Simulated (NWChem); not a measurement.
**Correlation energy of trans-dichloroethylene (C₂H₂Cl₂)**

```
C
C 1 1.3343
H 1 1.0918 2 123.16
H 2 1.0918 1 123.16 3 180.00
Cl 1 1.7357 3 114.86 2 180.00
Cl 2 1.7357 4 114.86 1 180.00
```
Charge 0, spin multiplicity 1.

Everything below was run with NWChem. Structure: optimised with B3LYP/def2-SVP, a minimum by its harmonic frequencies.

Basis set: STO-3G. Each correlation energy counts from its own Hartree-Fock reference.

The correlated methods keep 12 core orbitals frozen. No row is a measurement; the coupled-cluster row has its own basis-set and correlation limits.

Q: One of these methods gave a correlation energy of -147.2 mHa. Which?
(A) MP2
(B) CCSDT
(C) CCSD
(D) SCS-MP2

A: D, SCS-MP2. The others give -175.9 (CCSDT), -138.7 (MP2), -173.5 (CCSD).
